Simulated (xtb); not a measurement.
# BSiPNH7 (SMILES BP[SiH2]N) at 4 levels

Aim: a comparison of 4 runs (GFN-FF, GFN2-xTB, GFN0-xTB, GFN1-xTB) of BSiPNH7. 

The results are computed with xtb 6.7.1.

1 further run of the same task is left out (set aside as unsound or not needed).

### Step 1. The molecule

BSiPNH7: 11 atoms, total charge 0, spin state singlet. SMILES: `BP[SiH2]N`. Geometry: relaxed at GFN2-xTB. This is one conformer, not always the lowest.

Bond lengths: B1–P2 1.823 Å, P2–Si3 2.232 Å, Si3–N4 1.714 Å, B1–H5 1.169 Å, B1–H6 1.171 Å, P2–H7 1.379 Å, Si3–H8 1.476 Å, Si3–H9 1.463 Å, N4–H10 1.005 Å, N4–H11 1.006 Å. Some angles: B1–P2–Si3 106.0°, P2–Si3–N4 103.3°, B1–P2–H7 103.5°, Si3–P2–H7 101.6°, P2–B1–H5 121.0°, P2–B1–H6 118.1°, P2–Si3–H8 112.2°, P2–Si3–H9 108.5°, N4–Si3–H8 114.3°, N4–Si3–H9 108.8°.

### Step 2. Energy and forces at GFN-FF (run 1)

.CHRG reads:

```
0
```

.UHF reads:

```
0
```

geom.xyz reads:

```xyz
11

B     -0.39670000     2.31319000     0.49776000
P      0.69694000     0.85961000     0.61274000
Si    -0.48394000    -0.86153000    -0.17714000
N      0.63445000    -2.15976000    -0.13291000
H     -0.01824000     3.31582000     0.03082000
H     -1.44571000     2.25660000     1.01460000
H      1.60778000     1.06109000    -0.40344000
H     -1.04353000    -0.58706000    -1.51497000
H     -1.57370000    -1.14426000     0.75777000
H      0.39739000    -3.06343000    -0.50425000
H      1.62526000    -1.99028000    -0.18098000
```

Launch:

```console
$ xtb geom.xyz --gfnff --grad > run.log 2> xtb.err
```

The program printed:

```text
* xtb version 6.7.1
[...]
         ::                     SUMMARY                     ::
         :::::::::::::::::::::::::::::::::::::::::::::::::::::
         :: total energy              -1.107733413379 Eh    ::
         :: gradient norm              0.042584310541 Eh/a0 ::
         ::.................................................::
         :: bond energy               -1.148307245239 Eh    ::
         :: angle energy               0.021166001124 Eh    ::
         :: torsion energy             0.001191802609 Eh    ::
         :: repulsion energy           0.047958758426 Eh    ::
         :: electrostat energy        -0.024473634906 Eh    ::
         :: dispersion energy         -0.005319112233 Eh    ::
         :: HB energy                 -0.000000213778 Eh    ::
         :: XB energy                  0.000000000000 Eh    ::
         :: bonded atm energy          0.000050230617 Eh    ::
         :: external energy            0.000000000000 Eh    ::
         :: add. restraining           0.000000000000 Eh    ::
         :: total charge               0.000000000000 e     ::
[...]
molecular dipole:
                 x           y           z       tot (Debye)
 q only:       -0.029       0.073      -0.175       0.489
           -------------------------------------------------
          | TOTAL ENERGY               -1.107733413379 Eh   |
          | GRADIENT NORM               0.042584310541 Eh/α |
           -------------------------------------------------
########################################################################
[WARNING] Runtime exception occurred
-1- gfnff_setup: Could not read topology file.
########################################################################
[...]
```

Standard error:

```text
normal termination of xtb
```

It took 0.022 s on 1 thread of Intel Xeon Platinum 8488C (Sapphire Rapids), shared host.

### Step 3. Energy and gradient at GFN2-xTB (run 2)

mol.coord reads:

```
$coord
     -0.749654353639      4.371295574223      0.940630075794  b
      1.317025725297      1.624427473990      1.157910785603  p
     -0.914514060751     -1.628055748149     -0.334746085716  si
      1.198936739769     -4.081354894922     -0.251163499224  n
     -0.034468604513      6.265991678557      0.058241359161  h
     -2.731995955633      4.264355972831      1.917316126045  h
      3.038263868651      2.005169493579     -0.762391107719  h
     -1.971985902831     -1.109382618723     -2.862878387024  h
     -2.973862002324     -2.162338015364      1.431977765458  h
      0.750958264665     -5.789043701962     -0.952894398343  h
      3.071296281309     -3.761084111320     -0.342002634035  h
$end
```

Launch:

```console
$ xtb mol.coord --gfn2 --grad --json > out.txt
```

The program printed, shortened:

```text
* xtb version 6.7.1
[...]
          :  # basis functions                  35          :
[...]
          :  # electrons                        24          :
[...]
          :  Hamiltonian                  GFN2-xTB          :
[...]
          :  net charge                          0          :
          :  unpaired electrons                  0          :
[...]
   *** convergence criteria satisfied after 15 iterations ***
[...]
         ::                     SUMMARY                     ::
         :::::::::::::::::::::::::::::::::::::::::::::::::::::
         :: total energy             -11.976868915783 Eh    ::
         :: gradient norm              0.000557970051 Eh/a0 ::
         :: HOMO-LUMO gap              3.065287218347 eV    ::
         ::.................................................::
         :: SCC energy               -12.105737013462 Eh    ::
         :: -> isotropic ES            0.047375124868 Eh    ::
         :: -> anisotropic ES          0.003618956729 Eh    ::
         :: -> anisotropic XC          0.000600198886 Eh    ::
         :: -> dispersion             -0.006846933040 Eh    ::
         :: repulsion energy           0.128868097679 Eh    ::
         :: add. restraining           0.000000000000 Eh    ::
         :: total charge              -0.000000000000 e     ::
         :::::::::::::::::::::::::::::::::::::::::::::::::::::
[...]
        12        2.0000           -0.3629021              -9.8751 (HOMO)
        13                         -0.2502549              -6.8098 (LUMO)
[...]
molecular dipole:
                 x           y           z       tot (Debye)
 q only:       -0.140      -1.119      -0.583
   full:        0.016      -0.741      -0.773       2.721
molecular quadrupole (traceless):
[...]
          | TOTAL ENERGY              -11.976868915783 Eh   |
          | GRADIENT NORM               0.000557970051 Eh/α |
          | HOMO-LUMO GAP               3.065287218347 eV   |
           -------------------------------------------------
[...]
```

Standard error:

```text
normal termination of xtb
```

Run time: 0.034 s. Hardware: 1 thread of Intel Xeon Platinum 8488C (Sapphire Rapids), shared host.

Run 3 isn't shown in full; the table further down has it.

### Step 4. Energy and forces at GFN1-xTB (run 4)

coord reads:

```
$coord
     -0.749654353639      4.371295574223      0.940630075794  b
      1.317025725297      1.624427473990      1.157910785603  p
     -0.914514060751     -1.628055748149     -0.334746085716  si
      1.198936739769     -4.081354894922     -0.251163499224  n
     -0.034468604513      6.265991678557      0.058241359161  h
     -2.731995955633      4.264355972831      1.917316126045  h
      3.038263868651      2.005169493579     -0.762391107719  h
     -1.971985902831     -1.109382618723     -2.862878387024  h
     -2.973862002324     -2.162338015364      1.431977765458  h
      0.750958264665     -5.789043701962     -0.952894398343  h
      3.071296281309     -3.761084111320     -0.342002634035  h
$end
```

Launch:

```console
$ xtb coord --gfn 1 --json --grad > coord.out
```

The program printed:

```text
* xtb version 6.7.1
[...]
          :  # basis functions                  42          :
[...]
          :  # electrons                        24          :
[...]
          :  Hamiltonian                  GFN1-xTB          :
[...]
          :  net charge                          0          :
          :  unpaired electrons                  0          :
[...]
   *** convergence criteria satisfied after 11 iterations ***
[...]
         ::                     SUMMARY                     ::
         :::::::::::::::::::::::::::::::::::::::::::::::::::::
         :: total energy             -12.870997836736 Eh    ::
         :: gradient norm              0.035055578906 Eh/a0 ::
         :: HOMO-LUMO gap              3.455760594273 eV    ::
         ::.................................................::
         :: SCC energy               -13.006077553542 Eh    ::
         :: -> electrostatic           0.020015319713 Eh    ::
         :: repulsion energy           0.139032404582 Eh    ::
         :: dispersion energy         -0.003952687775 Eh    ::
         :: halogen bond corr.         0.000000000000 Eh    ::
         :: add. restraining           0.000000000000 Eh    ::
         :: total charge               0.000000000000 e     ::
         :::::::::::::::::::::::::::::::::::::::::::::::::::::
[...]
        12        2.0000           -0.3898803             -10.6092 (HOMO)
        13                         -0.2628834              -7.1534 (LUMO)
[...]
     #   Z sym  total        # sym  WBO       # sym  WBO       # sym  WBO
 ---------------------------------------------------------------------------
     1   5 b    3.358 --     2 p    1.246     5 h    0.962     6 h    0.961
                             3 si   0.149
     2  15 p    3.334 --     1 b    1.246     3 si   1.086     7 h    0.912
     3  14 si   4.584 --     4 n    1.350     2 p    1.086     9 h    0.932
                             8 h    0.924     1 b    0.149
     4   7 n    3.214 --     3 si   1.350    10 h    0.912    11 h    0.908
     5   1 h    0.997 --     1 b    0.962
     6   1 h    0.996 --     1 b    0.961
     7   1 h    1.004 --     2 p    0.912
     8   1 h    0.992 --     3 si   0.924
     9   1 h    0.990 --     3 si   0.932
    10   1 h    0.952 --     4 n    0.912
    11   1 h    0.958 --     4 n    0.908
[...]
          | TOTAL ENERGY              -12.870997836736 Eh   |
          | GRADIENT NORM               0.035055578906 Eh/α |
          | HOMO-LUMO GAP               3.455760594273 eV   |
           -------------------------------------------------
[...]
```

Standard error:

```text
normal termination of xtb
```

It took 0.034 s on 1 thread of Intel Xeon Platinum 8488C (Sapphire Rapids), shared host.

### Step 5. The series

| run | level | energy (Eh) | dipole moment (D) | dispersion energy (kJ/mol) | largest force (eV/Å) | wall time |
| --- | --- | --- | --- | --- | --- | --- |
| 1 | GFN-FF | -1.107733 | 0.49 | -13.97 | 1.489 | 0.022 s |
| 2 | GFN2-xTB | -11.976869 | 2.72 | -17.98 | 0.016 | 0.034 s |
| 3 | GFN0-xTB | -12.370603 | 1.86 | -7.29 | 0.725 | 0.03 s |
| 4 | GFN1-xTB | -12.870998 | 3.20 | -10.38 | 1.080 | 0.034 s |

### Step 6. Results

| quantity | value |
| --- | --- |
| run 4: total energy | -12.87100 Eh |
| run 4: dipole moment | 3.20 D |
| run 4: HOMO energy | -10.61 eV |
| run 4: LUMO energy | -7.15 eV |
| run 4: HOMO–LUMO gap | 3.46 eV |
| run 4: dispersion energy | -10.38 kJ/mol |
| run 4: largest force on an atom | 1.080 eV/Å |

In words: The dipole moment (its size) runs from 0.49 D (GFN-FF) to 3.20 D (GFN1-xTB). Over runs 2, 3, 4 the HOMO–LUMO gap runs from 3.07 eV (GFN2-xTB) to 3.46 eV (GFN1-xTB). Force-field and semi-empirical energies have zeros of their own, so their totals don't compare. All runs together took 0.12 s, the longest 0.034 s.
